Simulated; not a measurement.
# C3H10O2Si: molecular dynamics, part 2 of 3

Purpose: to follow the molecule's vibrations and see whether its bonds hold. The start is relaxed first. Runs: 40 steps of 3 fs at constant energy, with velocities drawn for 50 K; 32 steps of 1 fs under a Langevin thermostat at 200 K; 100 steps of 0.5 fs under a Langevin thermostat at 400 K. SMILES of the start: CO[SiH](C)OC.

RKS PBE0-D4/6-31G*. Earlier steps stand in the parts before.

## Step 5: What the atoms did

The run was stopped at its time limit after 39 steps, short of the number asked for. What follows covers the steps that were done.

One step in 2; energies are changes from step 0:

```
time (fs)   T (K)  potential energy change (meV/atom)  total energy change (meV/atom)
      0.0      50                                 0.0                            0.00
      6.0      17                                 9.0                            5.34
     12.0      40                                 7.1                            6.01
     18.0      54                                 4.5                            4.96
     24.0      55                                33.5                           34.09
     30.0     213                                73.6                           92.09
     36.0     266                               248.3                          272.75
     42.0    1023                               224.0                          333.99
     48.0   30953                               812.2                         4307.49
     54.0  241150                              2118.0                        29386.95
     60.0  465845                              1878.4                        54560.97
     66.0  527093                              2872.3                        62482.25
     72.0  750133                              2538.5                        87374.74
     78.0  747726                              2805.5                        87369.51
     84.0  748731                              2672.5                        87350.17
     90.0  747867                              2781.6                        87361.56
     96.0  746697                              2918.3                        87365.92
    102.0  747085                              2869.2                        87360.67
    108.0  748144                              2751.1                        87362.36
    114.0  748891                              2653.3                        87349.13
    117.0  747892                              2778.1                        87360.88
```

time (fs), T (K) and a bar:
```
      0.0         50 
      6.0         17 
      9.0         42 
     15.0         26 
     21.0         53 
     24.0         55 
     30.0        213 
     36.0        266 
     42.0       1023 
     45.0       1232 
     51.0     146128 ######
     57.0     466668 ###################
     60.0     465845 ###################
     66.0     527093 #####################
     72.0     750133 ##############################
     75.0     748393 ##############################
     81.0     748028 ##############################
     87.0     748774 ##############################
     93.0     746997 ##############################
     96.0     746697 ##############################
    102.0     747085 ##############################
    108.0     748144 ##############################
    111.0     749095 ##############################
    117.0     747892 ##############################
```

Bonds that form or break, judged by distance (formed within 1.15 times the sum of covalent radii and held on average over 12 fs, broken when stretched by half; pairs already stretched at the start don't count as bonds):

```
time (fs)     bond   event
     42.0  C13–H16  breaks
     54.0   C8–H11  breaks
     57.0   C8–H10  breaks
     60.0  C13–H14  breaks
     63.0    C8–H9  breaks
     66.0   Si1–C8  breaks
     66.0  O12–C13  breaks
     69.0  C13–H15  breaks
```

On run 1: The temperature runs away to 753778 K: the integration has become unstable, and nothing after that is physical.

## Step 6: Run 2

32 steps of 1 fs under a Langevin thermostat at 200 K, from the relaxed start.

input.yaml reads:

```yaml
crystal:
  periodic: [false, false, false]
  atoms:
    - { symbol: Si, position_ang: [-0.171393, 0.068386, -0.094797] }
    - { symbol: H, position_ang: [0.165101, -0.027347, 1.36219] }
    - { symbol: O, position_ang: [1.224679, -0.207953, -0.941207] }
    - { symbol: C, position_ang: [2.108133, -1.262255, -0.641312] }
    - { symbol: H, position_ang: [1.792816, -2.193502, -1.130189] }
    - { symbol: H, position_ang: [3.103449, -0.999418, -1.013215] }
    - { symbol: H, position_ang: [2.183146, -1.445177, 0.440931] }
    - { symbol: C, position_ang: [-0.815375, 1.721241, -0.63504] }
    - { symbol: H, position_ang: [-1.737458, 1.974791, -0.102674] }
    - { symbol: H, position_ang: [-0.07803, 2.5085, -0.449276] }
    - { symbol: H, position_ang: [-1.035195, 1.708484, -1.707609] }
    - { symbol: O, position_ang: [-1.363201, -1.041608, -0.394059] }
    - { symbol: C, position_ang: [-1.335717, -2.354509, 0.113361] }
    - { symbol: H, position_ang: [-0.904718, -2.398903, 1.124559] }
    - { symbol: H, position_ang: [-2.362361, -2.730841, 0.162369] }
    - { symbol: H, position_ang: [-0.756276, -3.019488, -0.540631] }
basis:
  gaussian: { orbitals: "6-31G*" }
hamiltonian:
  xc: pbe0
  dispersion: d4
md:
  timestep: 1.0
  n_steps: 32
  ensemble: nvt_langevin
  temperature: 200.0
  initial_velocities: maxwell_boltzmann
  seed: 355149
  friction: 0.5
```

On the command line:

```bash
$ dft run input.yaml --threads 2 --pin off --max-ram 3072MiB --backend cpu --events-out ev --progress --plain --runs-dir out
```

The log of the run, shortened:

```text
Warning: RAYON_NUM_THREADS=2 ignored (pool sized by the plan → 2); use --threads N
[...]
Functional definition: PBE0
[...]
1287 factors; integrals over basis functions are off by at most 5.3e-4 eV
[...]
mean field -15235.53265516 eV, -559.8954980623 hartree, gradient 1.9e-5 eV, S^2 0.000000; 0 other end points of the search recorded, 0 dependent functions left out
[...]
reference -15235.53267784 eV, -559.8954988957 hartree; 29, 29 occupied and 85, 85 virtual orbitals, 1287 factors
[...]
Atom 11 at    -1.338661    -1.034840    -0.375190 Å, force     0.137068     0.417718    -0.323190 eV/Å
Atom 12 at    -1.327287    -2.373519     0.031565 Å, force    -0.999910     0.291130     0.604168 eV/Å
Atom 13 at    -0.850992    -2.454674     1.008304 Å, force     0.126942    -0.280922     0.367600 eV/Å
Atom 14 at    -2.399369    -2.679000     0.148932 Å, force     0.894348    -0.142450    -0.243303 eV/Å
Atom 15 at    -0.784915    -3.006251    -0.665974 Å, force    -0.069575    -0.270080    -0.315222 eV/Å
Dipole moment:     0.135330    -0.248622     0.183399 e Å
```

Run time: 5.5 min. Hardware: 2 threads of Intel Xeon at 2.50GHz (Skylake/Cascade Lake), shared host; peak memory 0.29 GiB.

## Step 7: Frames and traces

The trajectory, every 2 steps (energies from step 0):

```
time (fs)  T (K)  potential energy change (meV/atom)
      0.0    188                                 0.0
      2.0    231                                 8.3
      4.0    215                                11.2
      6.0    185                                14.4
      8.0    202                                19.0
     10.0    159                                19.7
     12.0    203                                16.2
     14.0    226                                12.9
     16.0    157                                13.6
     18.0    146                                18.6
     20.0    147                                16.7
     22.0    200                                15.9
     24.0    185                                11.8
     26.0    221                                12.2
     28.0    159                                12.0
     30.0    228                                 9.7
     32.0    144                                 8.4
```

time (fs), T (K) and a bar:
```
      0.0        188 ##################
      1.0        171 #############
      3.0        166 ############
      4.0        215 ##########################
      6.0        185 #################
      7.0        186 ##################
      8.0        202 ######################
     10.0        159 ##########
     11.0        161 ##########
     13.0        153 ########
     14.0        226 #############################
     15.0        225 #############################
     17.0        126 
     18.0        146 ######
     19.0        172 #############
     21.0        170 #############
     22.0        200 #####################
     24.0        185 #################
     25.0        192 ###################
     26.0        221 ############################
     28.0        159 ##########
     29.0        229 ##############################
     31.0        179 ###############
     32.0        144 #####
```

## Step 8: Frames from the trajectory

Extended XYZ, with forces in eV/Å:

```xyz
16
time_fs=5.0 T=256 dE=0.1828
Si   -0.156    0.047   -0.078   -0.561    0.696   -0.059
H     0.157   -0.041    1.407   -0.021   -0.025   -0.383
O     1.228   -0.203   -0.934    0.248   -0.018   -0.046
C     2.125   -1.260   -0.640   -2.252   -0.213    0.362
H     1.796   -2.161   -1.166    0.212   -0.163   -0.046
H     3.084   -0.980   -0.933    1.884    0.482   -0.708
H     2.131   -1.456    0.427    0.121   -0.247    0.469
C    -0.819    1.715   -0.643    1.037    0.418    0.706
H    -1.726    1.999   -0.123   -0.407   -0.059    0.259
H    -0.082    2.530   -0.442   -0.323   -0.587   -0.085
H    -1.028    1.751   -1.700   -0.076   -0.210   -0.588
O    -1.364   -1.048   -0.385    0.172    0.286   -0.514
C    -1.338   -2.353    0.118    0.455   -0.318    0.299
H    -0.863   -2.301    1.127   -0.610   -0.637   -0.256
H    -2.375   -2.730    0.121    0.333    0.038    0.424
H    -0.741   -3.068   -0.502   -0.211    0.557    0.167
16
time_fs=11.0 T=161 dE=0.2902
Si   -0.142    0.039   -0.077   -1.233    1.425   -1.109
H     0.191    0.033    1.332    0.194   -0.270    0.935
O     1.235   -0.206   -0.925   -0.357    0.716   -0.427
C     2.104   -1.256   -0.650    0.236    0.235   -0.062
H     1.779   -2.101   -1.267    0.483   -0.365    0.196
H     3.115   -0.898   -0.942   -0.315   -0.618    0.308
H     2.043   -1.487    0.428    0.485   -0.364   -0.227
C    -0.805    1.727   -0.651   -0.929   -1.303    0.033
H    -1.748    1.972   -0.133    0.189   -0.161   -0.095
H    -0.135    2.538   -0.475    0.802    0.637    0.117
H    -1.038    1.679   -1.726    0.108    0.039    0.158
O    -1.375   -1.044   -0.366    0.474    0.236   -0.548
C    -1.327   -2.366    0.107    1.545    0.740    1.040
H    -0.849   -2.317    1.127   -0.681   -0.723   -0.579
H    -2.321   -2.725    0.114   -1.321   -0.532    0.514
H    -0.763   -3.077   -0.508    0.317    0.309   -0.253
16
time_fs=16.0 T=157 dE=0.2182
Si   -0.137    0.043   -0.091   -0.069    1.986    0.572
H     0.294    0.017    1.385   -0.327   -0.181   -0.552
O     1.236   -0.203   -0.945   -0.249    0.477   -0.359
C     2.093   -1.254   -0.657    1.122    0.684   -0.029
H     1.819   -2.093   -1.258    0.046   -0.980   -0.537
H     3.122   -0.912   -0.911   -0.426   -0.477    0.187
H     2.060   -1.542    0.394    0.111   -0.107    0.372
C    -0.818    1.740   -0.640    0.763   -1.353   -0.267
H    -1.723    1.915   -0.108   -1.040    0.280    0.505
H    -0.151    2.570   -0.467    0.456    0.248    0.178
H    -1.045    1.716   -1.709   -0.057   -0.059   -0.093
O    -1.346   -1.021   -0.355   -0.541   -0.542   -0.466
C    -1.325   -2.367    0.093   -0.515    0.945    0.026
H    -0.874   -2.328    1.076    0.021   -0.739    0.642
H    -2.362   -2.747    0.124    0.413    0.140    0.139
H    -0.740   -2.993   -0.567    0.292   -0.323   -0.319
16
time_fs=21.0 T=170 dE=0.2603
Si   -0.135    0.046   -0.103   -0.182    2.055    2.003
H     0.297   -0.016    1.431   -0.459   -0.043   -1.231
O     1.228   -0.195   -0.936    0.997   -0.383   -0.422
C     2.101   -1.258   -0.638    0.691   -0.402   -0.441
H     1.815   -2.135   -1.259    0.383    0.307    0.153
H     3.147   -0.922   -0.909   -0.998   -0.541    0.408
H     2.061   -1.611    0.424    0.096    0.540   -0.486
C    -0.811    1.734   -0.647   -0.765   -1.258    0.377
H    -1.738    1.960   -0.101   -0.020   -0.201   -0.130
H    -0.169    2.562   -0.457    0.943    0.649    0.077
H    -1.049    1.693   -1.711   -0.011    0.064   -0.123
O    -1.339   -1.008   -0.346   -0.999   -1.302   -0.189
C    -1.316   -2.368    0.082    0.322    0.758   -0.116
H    -0.849   -2.420    1.063    0.178   -0.258    0.339
H    -2.319   -2.780    0.162   -0.329    0.205   -0.096
H    -0.753   -2.974   -0.626    0.151   -0.191   -0.124
16
time_fs=27.0 T=218 dE=0.2085
Si   -0.138    0.057   -0.082   -0.510    1.204    0.041
H     0.192   -0.060    1.364    0.095    0.055    0.162
O     1.240   -0.198   -0.926    0.547    0.160   -0.337
C     2.119   -1.254   -0.655    0.159   -0.413    0.883
H     1.855   -2.103   -1.284    0.017   -0.365   -0.023
H     3.165   -0.993   -0.872   -0.260    0.267   -0.046
H     2.079   -1.565    0.429    0.012    0.134   -0.789
C    -0.833    1.727   -0.654    0.773    0.736    2.226
H    -1.766    1.948   -0.059    0.651   -0.239   -0.951
H    -0.122    2.590   -0.429   -0.660   -1.120   -0.184
H    -0.969    1.727   -1.715   -0.538   -0.027   -0.791
O    -1.345   -1.021   -0.347   -0.474    0.221   -0.641
C    -1.318   -2.351    0.045   -0.059   -0.510    1.612
H    -0.793   -2.437    1.044   -0.411   -0.194   -0.723
H    -2.364   -2.726    0.197    0.800    0.225   -0.316
H    -0.774   -2.976   -0.670   -0.140   -0.134   -0.122
16
time_fs=32.0 T=144 dE=0.1350
Si   -0.142    0.067   -0.061   -0.471    0.548   -0.088
H     0.185   -0.017    1.424   -0.049    0.009   -0.427
O     1.241   -0.195   -0.921    0.149    0.275   -0.010
C     2.114   -1.261   -0.667   -0.686   -0.897    0.234
H     1.802   -2.140   -1.293    0.488    0.497    0.585
H     3.132   -0.979   -0.882    0.461    0.217   -0.506
H     2.130   -1.535    0.408   -0.235   -0.164   -0.269
C    -0.827    1.726   -0.638    0.323   -0.539   -0.298
H    -1.760    1.953   -0.150   -0.573    0.051    0.346
H    -0.153    2.544   -0.444    0.510    0.375    0.330
H    -1.010    1.775   -1.718   -0.007   -0.387    0.013
O    -1.339   -1.035   -0.375    0.137    0.418   -0.323
C    -1.327   -2.373    0.032   -1.000    0.291    0.604
H    -0.851   -2.455    1.008    0.127   -0.281    0.368
H    -2.399   -2.679    0.149    0.894   -0.142   -0.243
H    -0.785   -3.006   -0.666   -0.070   -0.270   -0.315
```

Reading of run 2. Against a set 200 K the second half averages 179 K with a spread of 31 K. A friction of 0.5 per fs wipes out velocities within 2 fs: the temperature is held, but the motion is overdamped and says nothing of rates. The bonds all hold.

## Step 9: Run 3

100 steps of 0.5 fs under a Langevin thermostat at 400 K, from the relaxed start.

Edit input.yaml of step 6 so:

```diff
@@ -25,8 +25,8 @@
 md:
-  timestep: 1.0
-  n_steps: 32
+  timestep: 0.5
+  n_steps: 100
   ensemble: nvt_langevin
-  temperature: 200.0
+  temperature: 400.0
   initial_velocities: maxwell_boltzmann
-  seed: 355149
-  friction: 0.5
+  seed: 226470
+  friction: 0.05
```

On the command line:

```bash
$ dft run input.yaml --threads 2 --pin off --max-ram 3072MiB --backend cpu --events-out ev --progress --plain --runs-dir out
```

The log of the run, shortened:

```text
Warning: RAYON_NUM_THREADS=2 ignored (pool sized by the plan → 2); use --threads N
[...]
[... 1 set-up line as earlier in the session ...]
[...]
1287 factors; integrals over basis functions are off by at most 5.3e-4 eV
[...]
mean field -15235.53265516 eV, -559.8954980623 hartree, gradient 1.9e-5 eV, S^2 0.000000; 0 other end points of the search recorded, 0 dependent functions left out
[...]
reference -15235.53267784 eV, -559.8954988957 hartree; 29, 29 occupied and 85, 85 virtual orbitals, 1287 factors
[...]
md step    36: t =    18.00 fs  T =   275.0 K  F+E_penalty+E_count = -15235.33761488 eV  E_kin = 0.568667 eV  (28 SCF iters, 3 dispersion substeps)
[...]
md step    47: t =    23.50 fs  T =   328.7 K  F+E_penalty+E_count = -15235.37895704 eV  E_kin = 0.679780 eV  (29 SCF iters, 3 dispersion substeps)
md step    48: t =    24.00 fs  T =   311.6 K  F+E_penalty+E_count = -15235.34524488 eV  E_kin = 0.644448 eV  (29 SCF iters, 3 dispersion substeps)
```

## Step 10: The output, continued: dynamics from the start

Output, continued, shortened:

```text
md step    49: t =    24.50 fs  T =   309.8 K  F+E_penalty+E_count = -15235.32803248 eV  E_kin = 0.640748 eV  (29 SCF iters, 3 dispersion substeps)
[...]
md step    62: t =    31.00 fs  T =   437.0 K  F+E_penalty+E_count = -15235.36169102 eV  E_kin = 0.903787 eV  (29 SCF iters, 3 dispersion substeps)
[...]
Atom 12 at    -1.422888    -2.295607     0.066067 Å, force     0.442579     0.679105    -0.884939 eV/Å
Atom 13 at    -0.736694    -2.490569     0.942008 Å, force    -0.787411     0.452751    -0.640409 eV/Å
Atom 14 at    -2.472464    -2.398825     0.296968 Å, force    -0.325374    -0.381111     0.684066 eV/Å
Atom 15 at    -1.204305    -3.032272    -0.721111 Å, force     0.171571    -0.015090     0.193475 eV/Å
Dipole moment:     0.092856    -0.306268     0.142998 e Å
```

Wall time 16 min (2 threads of Intel Xeon at 2.50GHz (Skylake/Cascade Lake), shared host); peak memory 0.3 GiB.

## Step 11: The trajectory

One step in 6; energies are changes from step 0:

```
time (fs)  T (K)  potential energy change (meV/atom)
      0.0    375                                 0.0
      3.0    309                                19.9
      6.0    273                                24.2
      9.0    352                                23.5
     12.0    373                                23.7
     15.0    375                                18.7
     18.0    275                                29.5
     21.0    431                                18.8
     24.0    312                                29.0
     27.0    381                                24.4
     30.0    329                                35.0
     33.0    421                                31.4
     36.0    331                                36.7
     39.0    405                                39.0
     42.0    427                                32.2
     45.0    308                                38.8
     48.0    335                                33.3
     50.0    287                                42.8
```

time (fs), T (K) and a bar:
```
      0.0        375 ###################
      2.0        300 #######
      4.5        270 ###
      6.5        293 ######
      8.5        327 ###########
     11.0        412 ########################
     13.0        323 ###########
     15.0        375 ###################
     17.5        252 
     19.5        317 ##########
     21.5        406 #######################
     24.0        312 #########
     26.0        305 ########
     28.5        349 ###############
     30.5        370 ##################
     32.5        448 ##############################
     35.0        291 ######
     37.0        397 ######################
     39.0        405 #######################
     41.5        449 ##############################
     43.5        338 #############
     45.5        318 ##########
     48.0        335 #############
     50.0        287 #####
```

(Continued in part 3 of 3.)
